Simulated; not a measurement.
# SrAlGe: the cost of one run

Method: DFT PBE, scalar-relativistic, plane waves, PAW.

2 further runs of the same task are left out: 2 that didn't finish. Runs told in other sessions of the task aren't counted.

### Step 1. The system as given

Symmetry: P4/nmm, No. 129, tetragonal system. Conventional cell: a = 4.597 Å, b = 4.597 Å, c = 7.667 Å, α = 90.00°, β = 90.00°, γ = 90.00°. Sr (site symmetry 4mm) is surrounded by 5 Ge at 3.37 to 3.38 Å and 4 Al at 3.48 Å. Al (site symmetry -4m2) is surrounded by 4 Ge at 2.85 Å and 4 Al at 3.25 Å. Ge (site symmetry 4mm) has 4 Al at 2.85 Å and 5 Sr at 3.37 to 3.38 Å in its first shell of neighbours.

As a file:

```cif
data_structure
_symmetry_space_group_name_H-M 'P 1'
_symmetry_Int_Tables_number 1
_cell_length_a 4.5972
_cell_length_b 4.5972
_cell_length_c 7.6667
_cell_angle_alpha 90.000
_cell_angle_beta 90.000
_cell_angle_gamma 90.000
_cell_volume 162.03
loop_
_atom_site_label
_atom_site_type_symbol
_atom_site_fract_x
_atom_site_fract_y
_atom_site_fract_z
_atom_site_occupancy
Sr1 Sr 0.50000 0.00000 0.65900 1
Sr2 Sr 0.00000 0.50000 0.34100 1
Al1 Al 0.00000 0.00000 0.00000 1
Al2 Al 0.50000 0.50000 0.00000 1
Ge1 Ge 0.50000 0.00000 0.21900 1
Ge2 Ge 0.00000 0.50000 0.78100 1
```

This is candidate A: LiBeP type (P4/nmm, No. 129).

(A quick probe on a coarse mesh, which set the mesh and smearing, is not shown.)

### Step 3. A loose first relaxation (candidate A)

Input file input.yaml:

```yaml
crystal:
  lattice:
    - [4.5972205702, 0.0, 0.0]
    - [0.0, 4.5972205702, 0.0]
    - [0.0, 0.0, 7.6666946307]
  atoms:
    - { symbol: Sr, position: [0.5, 0.0, 0.659] }
    - { symbol: Sr, position: [0.0, 0.5, 0.341] }
    - { symbol: Al, position: [0.0, 0.0, 0.0] }
    - { symbol: Al, position: [0.5, 0.5, 0.0] }
    - { symbol: Ge, position: [0.5, 0.0, 0.219] }
    - { symbol: Ge, position: [0.0, 0.5, 0.781] }
basis:
  ecutwfc: 420
kpoints:
  mp_grid: { grid: [4, 4, 2] }
hamiltonian:
  xc: pbe
scf:
  occupations: { method: gaussian, width: 0.1 }
  lower_state_search: "off"
output:
  forces: true
  stress: true
  eigenvalues: true
relax:
  adjacent_minimum: "off"
  f_tol: 0.04
  max_steps: 70
  cell: { stress_tol: 0.4 }
```

Launch:

```
$ dft run input.yaml --threads 1 --pin off --max-ram 2560MiB --backend cpu --events-out ev --progress --plain --runs-dir out
```

**Question.** How long does this run take on 1 thread of Arm Neoverse V1, shared host, and how much memory does it need?

About 21 s, with a peak of 0.41 GiB.
